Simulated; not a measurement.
# Cd6O: from a guess to a relaxed structure

The task: take a trial cell of Cd6O to zero force and stress.

Computed with an electronic-structure code (DFT PBE, scalar-relativistic, plane waves, PAW, unless a step's input says otherwise).

## Step 1: The structure to begin with

The structure is cubic, space group Pm-3m (No. 221). Conventional cell: a = 5.232 Å, b = 5.232 Å, c = 5.232 Å, α = 90.00°, β = 90.00°, γ = 90.00°. Cd (site symmetry 4mm) has 5 Cd at 2.11 to 2.21 Å as nearest neighbours. O (site symmetry m-3m) is surrounded by 24 Cd at 3.85 Å.

Structure file:

```cif
data_structure
_symmetry_space_group_name_H-M 'Pm-3m'
_symmetry_Int_Tables_number 221
_cell_length_a 5.2315
_cell_length_b 5.2315
_cell_length_c 5.2315
_cell_angle_alpha 90.000
_cell_angle_beta 90.000
_cell_angle_gamma 90.000
_cell_volume 143.18
loop_
_atom_site_label
_atom_site_type_symbol
_atom_site_symmetry_multiplicity
_atom_site_Wyckoff_symbol
_atom_site_fract_x
_atom_site_fract_y
_atom_site_fract_z
_atom_site_occupancy
Cd1 Cd 6 f 0.79832 0.50000 0.50000 1
O1 O 1 a 0.00000 0.00000 0.00000 1
```

The cell is invented: species swapped into a database cell of EuB6 (Pm-3m, No. 221), with O on the Eu sites and Cd on the B sites. The dimensions are guesses.

## Step 2: A first look at the guess

Contents of input.yaml:

```yaml
crystal:
  lattice:
    - [5.23151023, 0.0, 0.0]
    - [0.0, 5.23151023, 0.0]
    - [0.0, 0.0, 5.23151023]
  atoms:
    - { symbol: Cd, position: [0.79831719, 0.5, 0.5] }
    - { symbol: Cd, position: [0.20168281, 0.5, 0.5] }
    - { symbol: Cd, position: [0.5, 0.5, 0.79831719] }
    - { symbol: Cd, position: [0.5, 0.5, 0.20168281] }
    - { symbol: Cd, position: [0.5, 0.20168281, 0.5] }
    - { symbol: Cd, position: [0.5, 0.79831719, 0.5] }
    - { symbol: O, position: [0.0, 0.0, 0.0] }
basis:
  ecutwfc: 420
kpoints:
  mp_grid: { grid: [4, 4, 4] }
hamiltonian:
  xc: pbe
scf:
  occupations: { method: gaussian, width: 0.1 }
  lower_state_search: "off"
output:
  forces: true
  stress: true
  eigenvalues: true
```

Launch:

```
> dft run input.yaml --threads 1 --pin off --max-ram 2048MiB --backend cpu --events-out ev --progress --plain --runs-dir out
```

Log (excerpt; [...] marks lines left out):

```text
[...]
SCF converged after 10 iterations
Free energy (F): -50058.088202 eV
[...]
E sigma→0 (E₀):  -50058.083891 eV
Entropy (-TS):   -0.008622 eV (-1.232 meV/atom)
Fermi energy:    12.914390 eV
[...]
--- Forces (eV/Å), atoms counted from 1 ---
  atom   1  Cd    11.87383001     0.00000000     0.00000000
  atom   2  Cd   -11.87383001    -0.00000000     0.00000000
  atom   3  Cd    -0.00000000     0.00000000    11.87383001
  atom   4  Cd    -0.00000000     0.00000000   -11.87383001
  atom   5  Cd     0.00000000   -11.87383001     0.00000000
  atom   6  Cd    -0.00000000    11.87383001     0.00000000
  atom   7  O     -0.00000000     0.00000000    -0.00000000
[...]
--- Stress (GPa, compression-positive) ---
      107.068878      -0.000000       0.000000
        0.000000     107.068878       0.000000
        0.000000       0.000000     107.068878
  P = ⅓ Tr σ = 107.0689 GPa (1070.689 kbar)
--- Band table (eV; the first three rows and the last of 10) ---
[...]
```

It took 7 s on 1 thread of Arm Neoverse V1, shared host; peak memory 0.4 GiB.

The probe gives pressure 107.1 GPa, largest force 11.87 eV/Å, gap on this mesh none (metal). A cheap, loose relaxation comes first.

## Step 3: Spin check on a coarse mesh

input.yaml, as its differences from that of step 2:

```diff
@@ -12,3 +12,3 @@
     - { symbol: Cd, position: [0.5, 0.79831719, 0.5] }
-    - { symbol: O, position: [0.0, 0.0, 0.0] }
+    - { symbol: O, position: [0.0, 0.0, 0.0], spin: 1.0 }
 basis:
@@ -26 +26,4 @@
   eigenvalues: true
+  populations: true
+magnetization:
+  spin_polarized: true
```

Launch:

```
> dft run input.yaml --threads 1 --pin off --max-ram 2048MiB --backend cpu --events-out ev --progress --plain --runs-dir out
```

Log (excerpt; [...] marks lines left out):

```text
[...]
SCF converged after 22 iterations
Magnetization: 0.6265 μB (63.3132 up, 62.6868 down)
Absolute magnetization: 1.1836 μB (∫|ρ↑−ρ↓|, with the PAW one-centre terms)
Spin contamination: 0.1739 ħ² per cell (⟨S²⟩ above its minimum at these occupations)
[...]
Free energy (F): -50058.123376 eV
[...]
E sigma→0 (E₀):  -50058.115079 eV
Entropy (-TS):   -0.016593 eV (-2.370 meV/atom)
Fermi energy:    13.013715 eV
[...]
        0.000000       0.000000     107.488140
  P = ⅓ Tr σ = 107.4881 GPa (1074.881 kbar)
--- Band table (eV; the first three rows and the last of 20) ---
[...]
--- Löwdin populations: 7 sites ---
  site symbol       q [e]    m [muB]
     0     Cd     19.4278    -0.0018
     1     Cd     19.4278    -0.0018
     2     Cd     19.4278    -0.0018
     3     Cd     19.4278    -0.0018
     4     Cd     19.4278    -0.0018
     5     Cd     19.4278    -0.0018
     6      O      6.7848     0.8843
  spilling = 0.021018 (of n_electrons = 126.000000)
```

Wall time 31 s (1 thread of Arm Neoverse V1, shared host); peak memory 0.48 GiB.

Site by site:

```csv
atom,moment in the atom's sphere (μB),Löwdin electrons
Cd1,-0.01,19.43
Cd2,-0.01,19.43
Cd3,-0.01,19.43
Cd4,-0.01,19.43
Cd5,-0.01,19.43
Cd6,-0.01,19.43
O7,0.90,6.78
```

The Löwdin counts miss 2.65 of the 126 electrons, which the atomic orbitals do not span, so they are no charges.

The same cell is solved with trial moments on O. The largest site moment that stays is 0.90 μB and the cell's total 0.63 μB. The workflow keeps spin only above 0.25 μB on a site, so spin is kept from here on.

(Part 1 of 4 ends here.)
